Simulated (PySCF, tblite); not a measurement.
**C2H7AsB2O− (doublet): geometry, infrared bands and EPR parameters**

Wanted: the infrared bands and EPR parameters of C2H7AsB2O− (doublet) (`BOB([AsH2])[CH-][CH2]`), by calculation.

Programs: tblite 0.8.0 and PySCF 2.14.0, with density-fitted response routines of our own. Each step states its level of theory. These are calculated values for one molecule in the gas phase, unless marked as measured. Atoms are numbered from 0 throughout.

**1. The molecule as given**

13 atoms, charge -1, multiplicity 2; geometry from: force field or distance geometry start.

Bonds of the start (Å): B0–O1 1.48, O1–B2 1.45, B2–As3 2.02, B2–C4 1.56, C4–C5 1.49, B0–H6 1.18, B0–H7 1.17, As3–H8 1.55, As3–H9 1.55, C4–H10 1.10, C5–H11 1.12, C5–H12 1.11.

**2. Relaxing the molecule with GFN2-xTB**

The job: settings as JSON, then the geometry in Å.

```
{"job": {"kind": "relax", "xc": "GFN2-xTB", "basis": "xTB"}, "charge": -1, "multiplicity": 2}
B      1.938100    -1.374400     0.554600
O      0.677900    -0.842300     1.121000
B      0.129200     0.033500     0.101500
As     1.007800     1.843200    -0.123700
C     -1.217500    -0.435400    -0.535100
C     -2.473700     0.069800     0.074800
H      1.832000    -1.813600    -0.532000
H      2.893300    -1.420600     1.229000
H      2.000000     1.911300    -1.309600
H      0.035700     3.042000    -0.027600
H     -1.224900    -0.551200    -1.629600
H     -3.267900    -0.695400    -0.104600
H     -2.334400     0.233800     1.163700
```

The run is started by

```
> OMP_NUM_THREADS=1 python probes_run.py task.json out
```

One launch serves the whole session: the jobs run in the order shown.

Output:

```text
step      E/eV     max force
  0    -457.77321    4.383
  1    -458.53713    2.959
  2    -459.20450    2.798
  3    -459.52061    1.692
  4    -459.78081    1.574
  5    -459.85026    0.919
  6    -459.93236    0.650
  7    -459.96374    0.685
  8    -460.03669    0.662
  9    -460.05634    0.417
 10    -460.07223    0.357
 11    -460.08080    0.338
 12    -460.09697    0.384
 13    -460.10962    0.327
 14    -460.12119    0.316
 15    -460.13300    0.327
 16    -460.15176    0.534
 17    -460.17758    0.672
 18    -460.20655    0.523
 19    -460.23731    0.549
 20    -460.27599    0.715
 21    -460.34104    1.004
 22    -460.40580    0.954
 23    -460.44599    0.580
 24    -460.46131    1.646
 25    -460.53087    1.124
 26    -460.56003    0.468
 27    -460.60764    0.363
 28    -460.67912    0.953
 29    -460.71169    0.835
 30    -460.76776    0.707
 31    -460.81494    0.780
 32    -460.83980    0.706
 33    -460.87762    0.672
 34    -460.91490    0.782
 35    -460.95001    1.113
 36    -460.98207    0.456
 37    -461.00948    0.408
 38    -461.01962    0.684
 39    -461.03062    0.380
 40    -461.04181    0.328
 41    -461.06643    0.364
 42    -461.07943    0.360
 43    -461.09532    0.559
 44    -461.11756    0.442
 45    -461.14830    0.429
 46    -461.17794    0.473
 47    -461.19071    0.358
 48    -461.19567    0.380
 49    -461.20402    0.240
 50    -461.20786    0.176
 51    -461.21249    0.186
 52    -461.21649    0.193
 53    -461.21880    0.268
 54    -461.22088    0.125
 55    -461.22303    0.153
 56    -461.22582    0.153
 57    -461.22823    0.162
 58    -461.23001    0.114
 59    -461.23090    0.075
 60    -461.23154    0.067
 61    -461.23219    0.060
 62    -461.23285    0.076
 63    -461.23342    0.061
 64    -461.23380    0.055
 65    -461.23403    0.049
 66    -461.23420    0.039
 67    -461.23433    0.024
 68    -461.23443    0.022
 69    -461.23450    0.019
 70    -461.23457    0.023
 71    -461.23468    0.028
 72    -461.23483    0.031
 73    -461.23501    0.042
 74    -461.23519    0.039
 75    -461.23537    0.039
 76    -461.23560    0.050
 77    -461.23596    0.061
 78    -461.23645    0.074
 79    -461.23702    0.073
 80    -461.23765    0.066
 81    -461.23846    0.083
 82    -461.23957    0.109
 83    -461.24086    0.101
 84    -461.24193    0.062
 85    -461.24261    0.066
 86    -461.24322    0.069
 87    -461.24357    0.114
 88    -461.24486    0.127
 89    -461.24575    0.086
 90    -461.24712    0.066
 91    -461.24760    0.069
 92    -461.24952    0.092
 93    -461.25057    0.067
 94    -461.25108    0.098
 95    -461.25186    0.075
 96    -461.25251    0.069
 97    -461.25457    0.122
 98    -461.25551    0.087
 99    -461.25648    0.111
100    -461.25823    0.074
101    -461.25927    0.085
102    -461.26069    0.084
103    -461.26213    0.040
104    -461.26240    0.032
105    -461.26256    0.038
106    -461.26266    0.035
107    -461.26285    0.033
108    -461.26304    0.033
109    -461.26325    0.032
110    -461.26346    0.040
111    -461.26372    0.045
112    -461.26410    0.050
113    -461.26454    0.059
114    -461.26491    0.045
115    -461.26520    0.040
116    -461.26544    0.042
117    -461.26573    0.047
118    -461.26630    0.040
119    -461.26662    0.033
120    -461.26681    0.033
121    -461.26694    0.029
122    -461.26710    0.026
123    -461.26728    0.026
124    -461.26744    0.021
125    -461.26754    0.015
126    -461.26759    0.016
127    -461.26763    0.016
128    -461.26770    0.020
129    -461.26782    0.026
130    -461.26796    0.028
131    -461.26807    0.019
132    -461.26812    0.019
133    -461.26815    0.017
134    -461.26819    0.021
135    -461.26828    0.035
136    -461.26848    0.049
137    -461.26876    0.049
138    -461.26897    0.030
139    -461.26906    0.010
140    -461.26907    0.009
```

Step by step: (not every step is listed)

| step | energy from step 0 (eV) | largest force (eV/Å) |
| --- | --- | --- |
| 0 | 0.0000 | 4.3832 |
| 1 | -0.7639 | 2.9591 |
| 2 | -1.4313 | 2.7979 |
| 3 | -1.7474 | 1.6925 |
| 4 | -2.0076 | 1.5739 |
| 5 | -2.0770 | 0.9194 |
| 6 | -2.1592 | 0.6497 |
| 7 | -2.1905 | 0.6854 |
| 8 | -2.2635 | 0.6616 |
| 20 | -2.5028 | 0.7145 |
| 32 | -3.0666 | 0.7065 |
| 44 | -3.3444 | 0.4424 |
| 56 | -3.4526 | 0.1534 |
| 68 | -3.4612 | 0.0216 |
| 80 | -3.4644 | 0.0665 |
| 92 | -3.4763 | 0.0923 |
| 104 | -3.4892 | 0.0321 |
| 116 | -3.4922 | 0.0424 |
| 128 | -3.4945 | 0.0198 |
| 135 | -3.4951 | 0.0353 |
| 136 | -3.4953 | 0.0487 |
| 137 | -3.4955 | 0.0490 |
| 138 | -3.4958 | 0.0299 |
| 139 | -3.4959 | 0.0102 |
| 140 | -3.4959 | 0.0090 |

Distances of close pairs at the start and the end, largest changes first:

| bond | before (Å) | after (Å) | change (Å) |
| --- | --- | --- | --- |
| B0–O1 | 1.481 | 1.312 | -0.169 |
| C4–C5 | 1.485 | 1.368 | -0.117 |
| O1–B2 | 1.452 | 1.391 | -0.061 |
| B2–C4 | 1.562 | 1.515 | -0.047 |
| B2–As3 | 2.024 | 2.059 | +0.035 |
| B0–H6 | 1.177 | 1.211 | +0.034 |
| C5–H11 | 1.117 | 1.084 | -0.033 |
| C5–H12 | 1.110 | 1.079 | -0.031 |

The final coordinates are the input of the step that follows.

**3. Infrared spectrum with GFN2-xTB**

The job: settings as JSON, then the geometry in Å.

```
{"job": {"kind": "ir", "xc": "GFN2-xTB", "basis": "xTB"}, "charge": -1, "multiplicity": 2}
B      1.889020    -1.322081     0.788229
O      0.665593    -0.916939     0.544341
B      0.106332     0.240130     0.013311
As     1.327641     1.814499    -0.506160
C     -1.397880     0.392733    -0.077038
C     -2.362446    -0.520693     0.248141
H      2.862463    -0.639151     0.558951
H      2.057832    -2.409738     1.258249
H      1.873514     1.270156    -1.846234
H      0.275085     2.559125    -1.319334
H     -1.781072     1.353335    -0.442975
H     -3.423244    -0.318856     0.151721
H     -2.097226    -1.502034     0.611069
```

Output:

```text
mode    cm-1     km/mol
  1      86.0      1.44
  2     131.2      3.56
  3     143.1      1.78
  4     145.6      4.45
  5     156.8      1.52
  6     254.9      5.83
  7     280.1      9.45
  8     326.0      5.61
  9     417.4      2.33
 10     502.2     12.66
 11     552.4      6.77
 12     626.8     60.95
 13     646.3     16.85
 14     659.9     13.42
 15     785.7    123.46
 16     834.2     53.53
 17     919.7      3.44
 18     951.4    165.63
 19     983.0      8.27
 20     999.6    286.14
 21    1132.3     13.72
 22    1190.1     88.43
 23    1284.4      5.66
 24    1303.5     59.80
 25    1398.5    200.92
 26    1505.2    529.40
 27    1539.1    910.55
 28    1737.3    963.38
 29    2211.9    467.05
 30    2365.2    510.87
 31    2870.4    184.07
 32    2992.1    217.31
 33    3064.6    108.35
```

Which atoms move in the most intense modes:

| cm⁻¹ | km/mol | atoms |
| --- | --- | --- |
| 1000 | 286.1 | H9 51 %, H8 47 % |
| 1398 | 200.9 | C4 33 %, H11 32 %, H12 16 % |
| 1505 | 529.4 | C5 25 %, H8 24 %, H12 18 %, C4 15 % |
| 1539 | 910.5 | H8 73 % |
| 1737 | 963.4 | H9 98 % |
| 2212 | 467.1 | H6 88 % |
| 2365 | 510.9 | H7 89 % |
| 2992 | 217.3 | H11 92 % |

**4. EPR parameters: B3LYP/def2-TZVP-core+pcH-1**

The job, as its differences from that of step 3:

```diff
@@ -1,2 +1,2 @@
-{"job": {"kind": "ir", "xc": "GFN2-xTB", "basis": "xTB"}, "charge": -1, "multiplicity": 2}
+{"job": {"kind": "epr", "basis": "pcH-1"}, "charge": -1, "multiplicity": 2}
 B      1.889020    -1.322081     0.788229
```

Level: UKS B3LYP, def2-TZVP-core on As, pcH-1 on B C H O, non-relativistic, mean-field spin-orbit, GIAO.

Output:

```text
UKS, coarse grid
  cycle   1  E = -2441.18354812  |g| = 1.46e+00
  cycle   2  E = -2440.77017937  |g| = 1.26e+00
  cycle   3  E = -2441.18481072  |g| = 6.98e-01
  cycle   4  E = -2441.37628756  |g| = 1.03e-01
  cycle   5  E = -2441.37791594  |g| = 5.18e-02
  cycle   6  E = -2441.37894558  |g| = 1.77e-02
  cycle   7  E = -2441.37914365  |g| = 4.73e-03
  cycle   8  E = -2441.37915880  |g| = 1.80e-03
  cycle   9  E = -2441.37916353  |g| = 1.13e-03
  cycle  10  E = -2441.37916500  |g| = 4.46e-04
UKS, final grid
  cycle   1  E = -2441.37919362  |g| = 6.69e-04
  cycle   2  E = -2441.37919323  |g| = 1.14e-03
  cycle   3  E = -2441.37919386  |g| = 7.75e-05
  cycle   4  E = -2441.37919387  |g| = 2.74e-05
E = -2441.37919387 Eh   <S^2> = 0.7636 (exact 0.7500)
g shifts (ppm)      1          2          3
  rmc           -92        -92        -92
  gc              9         12          9
  oz_so       -4709       -648        -55
  total       -4792       -728       -137
hyperfine (MHz)  atom isotope    a_iso     a_fc   dipolar eigenvalues
    0   11B      13.43      13.44    -10.68     -9.75     20.43
    1   17O       8.70       8.67     -5.30     -4.57      9.87
    2   11B      34.21      34.29    -25.46    -23.36     48.82
    3  75As      50.18      49.33     -9.13     -6.03     15.16
    4   13C     -32.54     -32.57     -8.71      2.51      6.20
    5   13C      37.60      37.63    -35.71    -34.42     70.13
    6    1H     -12.77     -12.77     -3.95     -0.13      4.08
    7    1H     -14.16     -14.16     -5.50      0.58      4.92
    8    1H      74.76      74.77     -2.07     -0.91      2.98
    9    1H      -1.64      -1.61     -1.84     -1.23      3.06
   10    1H       3.91       3.91     -2.87     -0.40      3.27
   11    1H     -29.14     -29.16    -17.82      0.73     17.09
   12    1H     -27.87     -27.88    -15.35     -0.23     15.58
```

It took 2 min on 1 thread of Intel Xeon Platinum 8488C, shared host; peak memory 1.1 GiB.

Principal g values 1.99753, 2.00159, 2.00218; g(iso) = 2.00043, against 2.00232 for a free electron.

Hyperfine couplings; where a row names several nuclei, a(iso) is their mean (it holds for fast rotation or exchange) and the dipolar term the largest among them:

| nuclei | isotope | a(iso) (MHz) | a(iso) (G, at g = 2.0023) | largest dipolar term (MHz) |
| --- | --- | --- | --- | --- |
| As3 | 75As | 50.2 | 17.9 | 15.2 |
| C5 | 13C | 37.6 | 13.4 | 70.1 |
| H8, H9 | 1H | 36.6 | 13.0 | 3.1 |
| B2 | 11B | 34.2 | 12.2 | 48.8 |
| C4 | 13C | -32.5 | -11.6 | -8.7 |
| H11, H12 | 1H | -28.5 | -10.2 | -17.8 |
| H6, H7 | 1H | -13.5 | -4.8 | -5.5 |
| B0 | 11B | 13.4 | 4.8 | 20.4 |
| O1 | 17O | 8.7 | 3.1 | 9.9 |
| H10 | 1H | 3.9 | 1.4 | 3.3 |

Mulliken spin populations:

B0 0.23; O1 -0.05; B2 0.49; As3 -0.02; C4 -0.11; C5 0.48; H6 -0.01; H7 -0.01; H8 0.05; H9 0.00; H10 0.00; H11 -0.02; H12 -0.02

In first order the couplings over 0.8 MHz of 75As, 1H, 11B give 3456 distinct lines over 162.2 G, if the averaged nuclei exchange fast; the same motion can average rows kept apart here too.

Orbitals, density, ELF and potential are computed afterwards from the orbital file.

ELF in a plane through or near 11 of the atoms.

Ten even steps from ' ' (0.00) to '@' (1.00):
```
                                                        
                                                        
                        ..--**==..                      
                ........==@@@@@@##                      
              ..--==----##@@@@@@##                      
            ..::++**--..--@@@@%%..    ..                
              ::++++..++::====    **@@@@**              
                ::==::::--##::  ++@@@@@@**              
                  ..--##%%**==##**%%@@##                
        **@@@@@@++    ::--++::@@----**--..==##++..      
      ::%%@@@@@@@@--..++##----%%++##%%++##@@@@@@++      
      ..##@@@@@@@@::**##==%%::..::++--==@@@@@@@@**      
        ..--++**..@@::%%##@@--  --%%@@****%%@@%%--      
            ::##@@%%==::++##::  ##@@@@@@--....          
          ::%%@@@@@@@@..        ##@@@@%%::              
          ==@@@@@@@@@@--        ..====::                
            ++%%@@@@##::                                
                ....                                    
                                                        
                                                        
```
The map spans 11.9 Å across and 11.0 Å up, centred on the molecule. Atoms in the plane (x, y in Å): B0 (-2.0, -1.3), O1 (-0.8, -1.0), B2 (-0.1, 0.2), C4 (1.4, 0.2), C5 (2.3, -0.8), H6 (-2.9, -0.5), H7 (-2.3, -2.5), H9 (0.0, 2.9), H10 (1.9, 1.2), H11 (3.4, -0.7), H12 (1.9, -1.8).

log10 of the density (e/Å³) in the same plane.

Ten even steps from ' ' (-4.0) to '@' (1.7):
```
                                                        
                  ........::....                        
              ..::::::--------::::..                    
          ..::::----======++++==--::..                  
          ..::--==++++++******++==--::..                
        ..::--==++****##******++==------::..            
        ..::--==++**##%%##**++====++++==--::..          
        ..::--==++++**##****++++++****++==--::..        
      ..::----====++++**********######**==----::..      
    ..::--==++++++==++++**@@####%%@@##**++++==--::..    
    ..::--==******++++**####****########****++==--::    
    ..::--++**####**##%%@@##**++****%%%%####**==--::    
    ..::--==++**##@@####%%##++==++**####****++==--..    
      ..::--++****##******++====++******++==----::..    
      ..::--==**####++====------====++====--::..        
        ::--==++++++==--::::..::::------::....          
        ..::----==----::::..    ........                
          ....::::::::..                                
                                                        
                                                        
```
The map spans 11.9 Å across and 11.0 Å up, centred on the molecule. Atoms in the plane (x, y in Å): B0 (-2.0, -1.3), O1 (-0.8, -1.0), B2 (-0.1, 0.2), C4 (1.4, 0.2), C5 (2.3, -0.8), H6 (-2.9, -0.5), H7 (-2.3, -2.5), H9 (0.0, 2.9), H10 (1.9, 1.2), H11 (3.4, -0.7), H12 (1.9, -1.8).

On the surface of density 0.002 e/bohr³ the electrostatic potential runs from -5.09 V near C4 to -2.97 V near H11.

The spin density lies nearest to B2 31 %; C5 24 %; B0 11 %; C4 7 % (both signs).

**5. Summary of results**

| quantity | value |
| --- | --- |
| strongest single infrared mode (GFN2-xTB) | 1737 cm⁻¹, 963 km/mol |
| zero-point energy (GFN2-xTB) | 50.0 kcal/mol |
| g(iso) (B3LYP) | 2.00043 |
| ⟨S²⟩ | 0.764 (exact 0.75) |
| largest a(iso) (averaged by class) | 75As on As3, 50.2 MHz |

Relaxing lowered the energy by 3.496 eV in 140 steps; the close pair that moved most is B0–O1, from 1.481 to 1.312 Å. No mode is imaginary among the 33: a minimum at this level. The strongest single mode, at 1737 cm⁻¹, moves mainly H9. Unscaled tight-binding wavenumbers are off by several per cent, some by more. Its intensities can rank the bands wrongly. The largest spin populations lie on B2 (0.49 e), C5 (0.48 e). The isotropic g lies 1.9 ppt below the free-electron value. The hyperfine terms hold no scalar relativity, which the heavier nuclei need. The records flag this anion as possibly unbound in the gas phase, so the basis may hold the extra electron.
